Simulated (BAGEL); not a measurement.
# AlGeH5 (SMILES [AlH2][GeH3]): HF/3-21G (density fitting with qzvpp-jkfit)

Aim: the energy change on altering one bond length of AlGeH5 at HF/3-21G (density fitting with qzvpp-jkfit), from 2 runs. 

The results are computed with BAGEL 1.2.2.

4 further runs of the same task are left out: 4 that didn't finish. Runs told in other sessions of the task aren't counted.

## 1. Starting point

AlGeH5: 7 atoms, total charge 0, spin state singlet. As SMILES, `[AlH2][GeH3]`. The coordinates come from a PBE0-D4/def2-TZVP relaxation.

Bond lengths: Al1–Ge2 2.477 Å, Al1–H3 1.588 Å, Al1–H4 1.588 Å, Ge2–H5 1.541 Å, Ge2–H6 1.544 Å, Ge2–H7 1.541 Å. Angles: Al1–Ge2–H5 113.2°, Al1–Ge2–H6 110.3°, Al1–Ge2–H7 113.1°, Ge2–Al1–H3 120.3°, Ge2–Al1–H4 120.3°, H5–Ge2–H6 106.3°, H5–Ge2–H7 107.2°, H6–Ge2–H7 106.3°, H3–Al1–H4 119.4°.

## 2. The energy at HF/3-21G (density fitting with qzvpp-jkfit)

File calc.json:

```json
{ "bagel": [

{
  "title": "molecule",
  "basis": "3-21g",
  "df_basis": "qzvpp-jkfit",
  "angstrom": true,
  "geometry": [
    { "atom": "Al", "xyz": [      -0.310000,      -1.404200,       0.123800 ] },
    { "atom": "Ge", "xyz": [       0.252900,       0.995600,      -0.122800 ] },
    { "atom": "H", "xyz": [       0.625200,      -2.362300,       0.977100 ] },
    { "atom": "H", "xyz": [      -1.622500,      -1.993300,      -0.547700 ] },
    { "atom": "H", "xyz": [      -0.281000,       1.612500,      -1.430100 ] },
    { "atom": "H", "xyz": [      -0.371600,       1.813400,       1.028700 ] },
    { "atom": "H", "xyz": [       1.768500,       1.270300,      -0.074600 ] }
  ]
},

{
  "title": "hf"
},

{
  "title": "print",
  "file": "orbitals.molden",
  "orbitals": true
}

]}
```

Command:

```sh
$ BAGEL_NUM_THREADS=1 BAGEL calc.json > calc.out
```

Log:

```text
* using 1 threads per process

  ===============================================================
  ===============================================================

  *** Geometry ***

  { "atom" : "Al", "xyz" : [     -0.585815,     -2.653553,      0.233948 ] },
  { "atom" : "Ge", "xyz" : [      0.477912,      1.881411,     -0.232058 ] },
  { "atom" : "H", "xyz" : [      1.181457,     -4.464100,      1.846451 ] },
  { "atom" : "H", "xyz" : [     -3.066081,     -3.766791,     -1.035003 ] },
  { "atom" : "H", "xyz" : [     -0.531013,      3.047183,     -2.702497 ] },
  { "atom" : "H", "xyz" : [     -0.702222,      3.426829,      1.943961 ] },
  { "atom" : "H", "xyz" : [      3.341981,      2.400519,     -0.140974 ] },

  Number of auxiliary basis functions:      484

  Since a DF basis is specified, we compute 2- and 3-index integrals:
    o Being stored without compression. Storage requirement is 0.008 GB

  Number of basis functions:       45
  Number of electrons      :       50

    * METHOD: MOLECULE                             0.15

  *** RHF ***

  === Nuclear Repulsion ===
   147.6890316176

      * DIIS with orbital gradients will be used.

  === RHF iteration (3-21g) ===
      0      -2308.75303491          0.00714242           0.03
      1      -2308.77617179          0.00191172           0.03
      2      -2308.77796565          0.00018833           0.03
      3      -2308.77798805          0.00003967           0.03
      4      -2308.77798939          0.00000559           0.03
      5      -2308.77798941          0.00000095           0.03
      6      -2308.77798941          0.00000019           0.03
      7      -2308.77798941          0.00000003           0.03
      8      -2308.77798941          0.00000001           0.03
    * SCF iteration converged.

    * Permanent dipole moment:
           (    0.053161,     0.273815,    -0.011128) a.u.

    * METHOD: HF                                   0.37

    * METHOD: PRINT                                0.00

  ===============================================================
```

Run time: 0.66 s. Hardware: 1 thread of Arm Neoverse V2, shared host; peak memory 0.079 GiB.

## 3. The distorted shape, same level

File calc.json:

```json
{ "bagel" : [

{
  "title" : "molecule",
  "basis" : "3-21g",
  "df_basis" : "qzvpp-jkfit",
  "angstrom" : "true",
  "geometry" : [
    { "atom" : "Al", "xyz" : [   -1.432264,   -0.254456,   -0.900182 ] },
    { "atom" : "Ge", "xyz" : [   -0.869364,    2.145344,   -1.146782 ] },
    { "atom" : "H", "xyz" : [    0.625200,   -2.362300,    0.977100 ] },
    { "atom" : "H", "xyz" : [   -2.744764,   -0.843556,   -1.571682 ] },
    { "atom" : "H", "xyz" : [   -1.403264,    2.762244,   -2.454082 ] },
    { "atom" : "H", "xyz" : [   -1.493864,    2.963144,    0.004718 ] },
    { "atom" : "H", "xyz" : [    0.646236,    2.420044,   -1.098582 ] }
  ]
},
{
  "title" : "hf"
},
{
  "title" : "print",
  "file" : "orbitals.molden",
  "orbitals" : "true"
}

]}
```

Command:

```sh
$ BAGEL_NUM_THREADS=1 BAGEL calc.json > calc.out
```

Log:

```text
* using 1 threads per process

  ===============================================================
  ===============================================================

  *** Geometry ***

  { "atom" : "Al", "xyz" : [     -2.706587,     -0.480852,     -1.701097 ] },
  { "atom" : "Ge", "xyz" : [     -1.642860,      4.054113,     -2.167104 ] },
  { "atom" : "H", "xyz" : [      1.181457,     -4.464100,      1.846451 ] },
  { "atom" : "H", "xyz" : [     -5.186852,     -1.594090,     -2.970049 ] },
  { "atom" : "H", "xyz" : [     -2.651785,      5.219885,     -4.637543 ] },
  { "atom" : "H", "xyz" : [     -2.822994,      5.599531,      0.008916 ] },
  { "atom" : "H", "xyz" : [      1.221209,      4.573220,     -2.076019 ] },

  Number of auxiliary basis functions:      484

  Since a DF basis is specified, we compute 2- and 3-index integrals:
    o Being stored without compression. Storage requirement is 0.008 GB

  Number of basis functions:       45
  Number of electrons      :       50

    * METHOD: MOLECULE                             0.15

  *** RHF ***

  === Nuclear Repulsion ===
   143.6444978003

      * DIIS with orbital gradients will be used.

  === RHF iteration (3-21g) ===
      0      -2308.51815333          0.01127377           0.03
      1      -2308.58819985          0.00610258           0.03
      2      -2308.60497922          0.00139471           0.03
      3      -2308.60626393          0.00026202           0.03
      4      -2308.60630971          0.00006470           0.03
      5      -2308.60631314          0.00001384           0.03
      6      -2308.60631328          0.00000333           0.03
      7      -2308.60631329          0.00000052           0.03
      8      -2308.60631329          0.00000015           0.03
      9      -2308.60631329          0.00000005           0.03
     10      -2308.60631329          0.00000002           0.03
     11      -2308.60631329          0.00000001           0.03
    * SCF iteration converged.

    * Permanent dipole moment:
           (    0.805971,    -0.821801,     0.761878) a.u.

    * METHOD: HF                                   0.47

    * METHOD: PRINT                                0.00

  ===============================================================
```

Run time: 0.74 s. Hardware: 1 thread of Arm Neoverse V2, shared host; peak memory 0.079 GiB.

## 4. What came out

Level: HF/3-21G (density fitting with qzvpp-jkfit).

```
                                                          quantity           value
                                         first shape: total energy  -2308.77799 Eh
                                        first shape: dipole moment          0.71 D
                                          first shape: HOMO energy        -9.98 eV
                                          first shape: LUMO energy         0.53 eV
                                        first shape: HOMO–LUMO gap        10.51 eV
                                     distorted shape: total energy  -2308.60631 Eh
                                    distorted shape: dipole moment          3.51 D
                                      distorted shape: HOMO energy        -7.16 eV
                                      distorted shape: LUMO energy        -0.46 eV
                                    distorted shape: HOMO–LUMO gap         6.70 eV
energy change with the Al1–H3 bond stretched from 1.588 to 3.493 Å        4.672 eV
```

What this shows: One bond (distorted shape) is far stretched, which a spin-restricted single reference describes badly; a broken-symmetry solution may lie lower. With the Al1–H3 bond stretched from 1.588 to 3.493 Å the energy rises by 4.67 eV (108 kcal/mol). The first shape isn't relaxed at this level, so the change isn't measured from a minimum. A restricted reference can't describe the breaking bond well at this length.
